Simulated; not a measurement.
# V3Te8Mo: the cost of one run

Method: DFT PBE, scalar-relativistic, plane waves, PAW.

1 further run of the same task is left out (set aside as unsound or not needed). Runs told in other sessions of the task aren't counted.

## (1) The system as given

The structure is trigonal, space group P3m1 (No. 156). The conventional cell has a = 3.593 Å, b = 3.593 Å, c = 29.901 Å, α = 90.00°, β = 90.00°, γ = 120.00°. V (site symmetry 3m) has 6 Te at 2.72 Å in its first shell of neighbours. Around Te (site symmetry 3m) lie 3 Mo at 2.74 Å. Around Te (site symmetry 3m) lie 3 V at 2.72 Å. Only part of the 12 independent sites is listed.

Coordinates:

```
V Te Mo
1.0
     3.59302    0.00000    0.00000
    -1.79651    3.11164    0.00000
     0.00000    0.00000   29.90115
V Te Mo
3 8 1
Direct
  0.33333 0.66667 0.25012
  0.66667 0.33333 0.50039
  0.33333 0.66667 0.74944
  0.33333 0.66667 0.94004
  0.33333 0.66667 0.44173
  0.66667 0.33333 0.69078
  0.66667 0.33333 0.19147
  0.33333 0.66667 0.06008
  0.33333 0.66667 0.55903
  0.66667 0.33333 0.80809
  0.66667 0.33333 0.30878
  0.66667 0.33333 0.00006
```

It is the end of an earlier relaxation with the same method, from a generated guess; it is a trial structure. At a tolerance of 0.02 Å it has space group P-6m2 (No. 187); it has 27.86 Å³/atom, an uncorrected energy of -0.30 eV/atom over the elements.

## (2) Bands, states and charges

The input, input.yaml:

```yaml
crystal:
  lattice:
    - [3.5930159814, 0.0, 0.0]
    - [-1.7965079907, 3.1116431161, 0.0]
    - [0.0, 0.0, 29.9011472]
  atoms:
    - { symbol: V, position: [0.3333333333, 0.6666666667, 0.250118], spin: 1.11 }
    - { symbol: V, position: [0.6666666667, 0.3333333333, 0.500386], spin: 1.11 }
    - { symbol: V, position: [0.3333333333, 0.6666666667, 0.749437], spin: -1.11 }
    - { symbol: Te, position: [0.3333333333, 0.6666666667, 0.940037] }
    - { symbol: Te, position: [0.3333333333, 0.6666666667, 0.441727] }
    - { symbol: Te, position: [0.6666666667, 0.3333333333, 0.690777] }
    - { symbol: Te, position: [0.6666666667, 0.3333333333, 0.19147] }
    - { symbol: Te, position: [0.3333333333, 0.6666666667, 0.060083] }
    - { symbol: Te, position: [0.3333333333, 0.6666666667, 0.559026] }
    - { symbol: Te, position: [0.6666666667, 0.3333333333, 0.808095] }
    - { symbol: Te, position: [0.6666666667, 0.3333333333, 0.308783] }
    - { symbol: Mo, position: [0.6666666667, 0.3333333333, 6.0e-05] }
basis:
  ecutwfc: 420
kpoints:
  mp_grid: { grid: [12, 12, 2] }
  band_path:
    path:
      - [[0.0, 0.0, 0.0], [0.5, 0.0, 0.0], [0.33333333, 0.33333333, 0.0], [0.0, 0.0, 0.0], [0.0, 0.0, 0.5], [0.5, 0.0, 0.5], [0.33333333, 0.33333333, 0.5], [0.0, 0.0, 0.5]]
      - [[0.5, 0.0, 0.5], [0.5, 0.0, 0.0]]
      - [[0.33333333, 0.33333333, 0.5], [0.33333333, 0.33333333, 0.0]]
    npoints: 10
hamiltonian:
  xc: pbe
scf:
  occupations: { method: gaussian, width: 0.01 }
  n_extra_bands: 30
output:
  forces: true
  stress: true
  eigenvalues: true
  populations: true
  dos: { projected: true, de: 0.02, nscf_kmesh: { grid: [15, 15, 3] } }
  bader: false
  write_density: true
  write_potential: true
  elf: true
  volumetric_format: npy
magnetization:
  spin_polarized: true
checkpoint:
  read: start.run
  write: ck
  compress: false
  write_wavefunctions: false
  write_every: 100000
```

Command:

```sh
> dft run input.yaml --threads 4 --pin off --max-ram 8192MiB --backend cpu --events-out ev --progress --plain --runs-dir out
```

What time and memory should one allow on 4 threads of Arm Neoverse V2, shared host?

About 8.5 min, with a peak of 3.6 GiB.
